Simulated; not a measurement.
# MnPt: magnetic order and moments

This session on MnPt sets out to sweep the held total moment.

Method: DFT PBE, scalar-relativistic, plane waves, PAW.

## 1. The structure to begin with

The structure is cubic, space group Pm-3m (No. 221). Conventional cell: a = 3.124 Å, b = 3.124 Å, c = 3.124 Å, α = 90.00°, β = 90.00°, γ = 90.00°. Around Mn (site symmetry m-3m) lie 8 Pt at 2.71 Å. Around Pt (site symmetry m-3m) lie 8 Mn at 2.71 Å.

As a file:

```cif
data_structure
_symmetry_space_group_name_H-M 'P 1'
_symmetry_Int_Tables_number 1
_cell_length_a 3.1241
_cell_length_b 3.1241
_cell_length_c 3.1241
_cell_angle_alpha 90.000
_cell_angle_beta 90.000
_cell_angle_gamma 90.000
_cell_volume 30.49
loop_
_atom_site_label
_atom_site_type_symbol
_atom_site_fract_x
_atom_site_fract_y
_atom_site_fract_z
_atom_site_occupancy
Mn1 Mn 0.00000 0.00000 0.00000 1
Pt1 Pt 0.50000 0.50000 0.50000 1
```

This cell was relaxed beforehand with the same method: volume 15.25 Å³/atom, gap on the mesh none (metal), site moments up to 3.9 μB.

This is a hypothetical structure, made by putting the elements on a prototype's sites.

## 2. Held total moment: 0 μB

Input file input.yaml:

```yaml
crystal:
  lattice:
    - [3.1241065646, 0.0, 0.0]
    - [0.0, 3.1241065646, 0.0]
    - [0.0, 0.0, 3.1241065646]
  atoms:
    - { symbol: Mn, position: [0.0, 0.0, 0.0] }
    - { symbol: Pt, position: [0.5, 0.5, 0.5] }
basis:
  ecutwfc: 420
kpoints:
  mp_grid: { grid: [14, 14, 14] }
hamiltonian:
  xc: pbe
scf:
  occupations: { method: gaussian, width: 0.1 }
  lower_state_search: "off"
output:
  forces: true
  stress: true
  eigenvalues: true
magnetization:
  spin_polarized: true
  initial_magnetization: 0.0
  spin_locking: { lock_magnetization: hard }
```

Command:

```console
$ dft run input.yaml --threads 1 --pin off --max-ram 2560MiB --backend cpu --events-out ev --progress --plain --runs-dir out
```

Log, shortened:

```text
Warning: output.stress: scf.convergence.dr2_threshold = 1e-7 eV (the SCF's general default) is looser than the 2e-10 eV advised for a printed stress (1e-10 eV for each atom of the cell: 2). What an SCF threshold leaves in a stress goes as its square root, and in the free energy as the [...]
Warning: RAYON_NUM_THREADS=1 ignored (pool sized by the plan → 1); use --threads N
[...]
Pseudopotentials: kind: paw
Pseudopotential: Mn, paw, valence charge 15, recommended cutoff 420 eV (normal), Mn.paw
Pseudopotential: Pt, paw, valence charge 18, recommended cutoff 420 eV (normal), Pt.paw
Functional definition: PBE
[...]
Crystal: 2 atoms, lattice volume = 30.491 Å³
Basis set: ecut = 420 eV, 619 PW (Γ), exchange–correlation on 48×48×48 points (8 copies of the dense FFT grid, shifted against one another)
Bands: 21, of which v1, the nominal top of the filled ones, is band 17 counted from 1 (16 counted from 0)
Symmetry: 48 space group operations
Space group: Pm-3m (ITA 221), of the structure as read, at distance tolerance 3.1e-5 Å
k-points: 120 of 2744
[...]
SCF iter   1: F=—  HF=-16437.260090 eV  |F-HF|=—  |Δ(HF+E_count)|=         —  Δρ=3.56e-1 (↑3.56e-1 ↓3.56e-1)  dr2=2.14e2  dr2_m=0.00e0  M=0.000 μB ∫|m|=0.000 μB  β_m=0.30  ethr=3.10e-3  ⟨swp⟩=4.0  Hψ=9171  notcnv=0
[...]
SCF iter  10: F=-16420.922659 eV  HF=-16420.922659 eV  |F-HF|=6.86e-9  |Δ(HF+E_count)|=   1.33e-7  Δρ=3.76e-6 (↑3.76e-6 ↓3.76e-6)  dr2=8.83e-9  dr2_m=0.00e0  M=0.000 μB ∫|m|=0.000 μB  ethr=3.03e-10  ⟨swp⟩=3.3  Hψ=9600  notcnv=0
[...]
SCF converged after 10 iterations
Stability checked in part: among states of this total moment the steps that led to this state did not find it unstable. No probe was made; neither looks for a lower state of another moment (fixed_total_moment; see scf.lower_state_search)
Magnetization: 0.0000 μB (16.5000 up, 16.5000 down)
Absolute magnetization: 0.0000 μB (∫|ρ↑−ρ↓|)
Spin contamination: 0.0000 ħ² per cell (⟨S²⟩ above its minimum at these occupations)
Per-site moments (μB) at R_I (Å): [(0.0, 1.116041705242749), (0.0, 1.116041705242749)]
Free energy (F): -16420.922659 eV
[...]
E sigma→0 (E₀):  -16420.904664 eV
Entropy (-TS):   -0.035989 eV (-17.994 meV/atom)
Fermi energy:    18.191109 (↑ 18.191109, ↓ 18.191109) eV
[...]
--- Forces (eV/Å), atoms counted from 1 ---
  atom   1  Mn     0.00000000     0.00000000    -0.00000000
  atom   2  Pt     0.00000000    -0.00000000     0.00000000
[...]
--- Stress (GPa, compression-positive) ---
      -20.961103       0.000000       0.000000
       -0.000000     -20.961103      -0.000000
        0.000000       0.000000     -20.961103
  P = ⅓ Tr σ = -20.9611 GPa (-209.611 kbar)
--- Band table (eV; the first three rows and the last of 240) ---
  k-point 0 ↑: bands = ["-80.1673", "-60.9719", "-34.3392", "-34.3392", "-34.3392", "-29.6993", "-29.6993", "-29.6993", "9.6361", "13.1149", "13.1149", "15.7084", "15.7084", "15.7084", "18.1039", "18.1039", "19.0831", "19.0831", "19.0831", "26.0397", "26.0397"]
[...]
```

Run time: 5.5 s. Hardware: 1 thread of Arm Neoverse V1, shared host; peak memory 0.37 GiB.

This run gives -8210.4523 eV/atom at zero smearing, pressure -20.96 GPa and no gap on the mesh. The log warns that no starting moments were given.

## 3. Held total moment set to 0.62 μB

Changes to input.yaml since step 2:

```diff
@@ -23,3 +23,3 @@
   spin_polarized: true
-  initial_magnetization: 0.0
+  initial_magnetization: 0.62
   spin_locking: { lock_magnetization: hard }
```

Command:

```console
$ dft run input.yaml --threads 1 --pin off --max-ram 2560MiB --backend cpu --events-out ev --progress --plain --runs-dir out
```

Log, shortened:

```text
Warning: output.stress: scf.convergence.dr2_threshold = 1e-7 eV (the SCF's general default) is looser than the 2e-10 eV advised for a printed stress (1e-10 eV for each atom of the cell: 2). What an SCF threshold leaves in a stress goes as its square root, and in the free energy as the [...]
Warning: RAYON_NUM_THREADS=1 ignored (pool sized by the plan → 1); use --threads N
[...]
Pseudopotentials: kind: paw
Pseudopotential: Mn, paw, valence charge 15, recommended cutoff 420 eV (normal), Mn.paw
Pseudopotential: Pt, paw, valence charge 18, recommended cutoff 420 eV (normal), Pt.paw
Functional definition: PBE
[...]
Crystal: 2 atoms, lattice volume = 30.491 Å³
Basis set: ecut = 420 eV, 619 PW (Γ), exchange–correlation on 48×48×48 points (8 copies of the dense FFT grid, shifted against one another)
Bands: 21, of which v1, the nominal top of the filled ones, is band 17 counted from 1 (16 counted from 0)
Symmetry: 48 space group operations
Space group: Pm-3m (ITA 221), of the structure as read, at distance tolerance 3.1e-5 Å
[...]
SCF converged after 15 iterations
Stability checked in part: among states of this total moment the steps that led to this state did not find it unstable. No probe was made; neither looks for a lower state of another moment (fixed_total_moment; see scf.lower_state_search)
Magnetization: 0.6200 μB (16.8100 up, 16.1900 down)
Absolute magnetization: 1.0836 μB (∫|ρ↑−ρ↓|, with the PAW one-centre terms)
Spin contamination: 0.7726 ħ² per cell (⟨S²⟩ above its minimum at these occupations)
Per-site moments (μB) at R_I (Å): [(0.6878555568375779, 1.116041705242749), (-0.029662071379357672, 1.116041705242749)]
Free energy (F): -16421.043348 eV
[...]
E sigma→0 (E₀):  -16421.031038 eV
Entropy (-TS):   -0.024621 eV (-12.310 meV/atom)
Fermi energy:    18.285575 (↑ 18.011954, ↓ 18.559196) eV
[...]
--- Forces (eV/Å), atoms counted from 1 ---
  atom   1  Mn    -0.00000000     0.00000000     0.00000000
  atom   2  Pt     0.00000000     0.00000000    -0.00000000
[...]
--- Stress (GPa, compression-positive) ---
      -16.701833       0.000000       0.000000
       -0.000000     -16.701833       0.000000
        0.000000      -0.000000     -16.701833
  P = ⅓ Tr σ = -16.7018 GPa (-167.018 kbar)
--- Band table (eV; the first three rows and the last of 240) ---
[... band rows left out ...]
[...]
```

It took 14 s on 1 thread of Arm Neoverse V1, shared host; peak memory 0.39 GiB.

This run gives -8210.5155 eV/atom at zero smearing, pressure -16.70 GPa and no gap on the mesh. Site moments in spheres: Mn +0.69 μB; cell moment 0.62 μB.

## 4. Held total moment set to 1.25 μB

Changes to input.yaml since step 3:

```diff
@@ -23,3 +23,3 @@
   spin_polarized: true
-  initial_magnetization: 0.62
+  initial_magnetization: 1.25
   spin_locking: { lock_magnetization: hard }
```

Command:

```console
$ dft run input.yaml --threads 1 --pin off --max-ram 2560MiB --backend cpu --events-out ev --progress --plain --runs-dir out
```

Log, shortened:

```text
[...]
SCF converged after 16 iterations
Stability checked in part: among states of this total moment the steps that led to this state did not find it unstable. No probe was made; neither looks for a lower state of another moment (fixed_total_moment; see scf.lower_state_search)
an eigenvalue changed by more than its tolerance at an iteration that met the thresholds in force, so the SCF went on 2 times, its first undamped step at iteration 14: the last check found none over its tolerance
Magnetization: 1.2500 μB (17.1250 up, 15.8750 down)
Absolute magnetization: 1.5593 μB (∫|ρ↑−ρ↓|, with the PAW one-centre terms)
Spin contamination: 0.3828 ħ² per cell (⟨S²⟩ above its minimum at these occupations)
Per-site moments (μB) at R_I (Å): [(1.3616022472438074, 1.116041705242749), (-0.08125807545364805, 1.116041705242749)]
Free energy (F): -16421.244993 eV
[...]
E sigma→0 (E₀):  -16421.235850 eV
Entropy (-TS):   -0.018286 eV (-9.143 meV/atom)
Fermi energy:    18.289747 (↑ 17.930793, ↓ 18.648702) eV
[...]
--- Forces (eV/Å), atoms counted from 1 ---
  atom   1  Mn     0.00000000    -0.00000000    -0.00000000
  atom   2  Pt     0.00000000    -0.00000000    -0.00000000
[...]
--- Stress (GPa, compression-positive) ---
      -16.170010       0.000000       0.000000
       -0.000000     -16.170010       0.000000
        0.000000      -0.000000     -16.170010
  P = ⅓ Tr σ = -16.1700 GPa (-161.700 kbar)
--- Band table (eV; the first three rows and the last of 240) ---
  k-point 0 ↑: bands = ["-80.1156", "-61.5155", "-34.2850", "-34.2850", "-34.2850", "-30.2391", "-30.2391", "-30.2391", "9.6256", "12.9994", "12.9994", "15.7175", "15.7175", "15.7175", "17.3853", "17.3853", "18.9410", "18.9410", "18.9410", "26.0387", "26.0387", "26.0387"]
[...]
```

Run time: 19 s. Hardware: 1 thread of Arm Neoverse V1, shared host; peak memory 0.4 GiB.

Read-out: -8210.6179 eV/atom at zero smearing, pressure -16.17 GPa and no gap on the mesh. Site moments in spheres: Mn +1.36, Pt -0.08 μB; cell moment 1.25 μB.

## 5. Held total moment: 1.88 μB

Changes to input.yaml since step 4:

```diff
@@ -23,3 +23,3 @@
   spin_polarized: true
-  initial_magnetization: 1.25
+  initial_magnetization: 1.88
   spin_locking: { lock_magnetization: hard }
```

Command:

```console
$ dft run input.yaml --threads 1 --pin off --max-ram 2560MiB --backend cpu --events-out ev --progress --plain --runs-dir out
```

Log, shortened:

```text
Warning: output.stress: scf.convergence.dr2_threshold = 1e-7 eV (the SCF's general default) is looser than the 2e-10 eV advised for a printed stress (1e-10 eV for each atom of the cell: 2). What an SCF threshold leaves in a stress goes as its square root, and in the free energy as the [...]
Warning: RAYON_NUM_THREADS=1 ignored (pool sized by the plan → 1); use --threads N
[...]
Pseudopotentials: kind: paw
Pseudopotential: Mn, paw, valence charge 15, recommended cutoff 420 eV (normal), Mn.paw
Pseudopotential: Pt, paw, valence charge 18, recommended cutoff 420 eV (normal), Pt.paw
Functional definition: PBE
[...]
Crystal: 2 atoms, lattice volume = 30.491 Å³
Basis set: ecut = 420 eV, 619 PW (Γ), exchange–correlation on 48×48×48 points (8 copies of the dense FFT grid, shifted against one another)
Bands: 22, of which v1, the nominal top of the filled ones, is band 17 counted from 1 (16 counted from 0)
Symmetry: 48 space group operations
Space group: Pm-3m (ITA 221), of the structure as read, at distance tolerance 3.1e-5 Å
[...]
SCF converged after 13 iterations
Stability checked in part: among states of this total moment the steps that led to this state did not find it unstable. No probe was made; neither looks for a lower state of another moment (fixed_total_moment; see scf.lower_state_search)
Magnetization: 1.8800 μB (17.4400 up, 15.5600 down)
Absolute magnetization: 2.2359 μB (∫|ρ↑−ρ↓|, with the PAW one-centre terms)
Spin contamination: 0.2073 ħ² per cell (⟨S²⟩ above its minimum at these occupations)
Per-site moments (μB) at R_I (Å): [(2.00600714843684, 1.116041705242749), (-0.10831124562636552, 1.116041705242749)]
Free energy (F): -16421.484704 eV
[...]
E sigma→0 (E₀):  -16421.475374 eV
Entropy (-TS):   -0.018661 eV (-9.330 meV/atom)
Fermi energy:    18.324753 (↑ 17.917039, ↓ 18.732468) eV
[...]
--- Forces (eV/Å), atoms counted from 1 ---
  atom   1  Mn    -0.00000000     0.00000000    -0.00000000
  atom   2  Pt     0.00000000    -0.00000000     0.00000000
[...]
--- Stress (GPa, compression-positive) ---
      -14.474804      -0.000000       0.000000
        0.000000     -14.474804       0.000000
        0.000000       0.000000     -14.474804
  P = ⅓ Tr σ = -14.4748 GPa (-144.748 kbar)
--- Band table (eV; the first three rows and the last of 240) ---
[... band rows left out ...]
[...]
```

Wall time 12 s (1 thread of Arm Neoverse V1, shared host); peak memory 0.39 GiB.

Read-out: -8210.7377 eV/atom at zero smearing, pressure -14.47 GPa and no gap on the mesh. Site moments in spheres: Mn +2.01, Pt -0.11 μB; cell moment 1.88 μB.

(Part 1 of 2 ends here.)
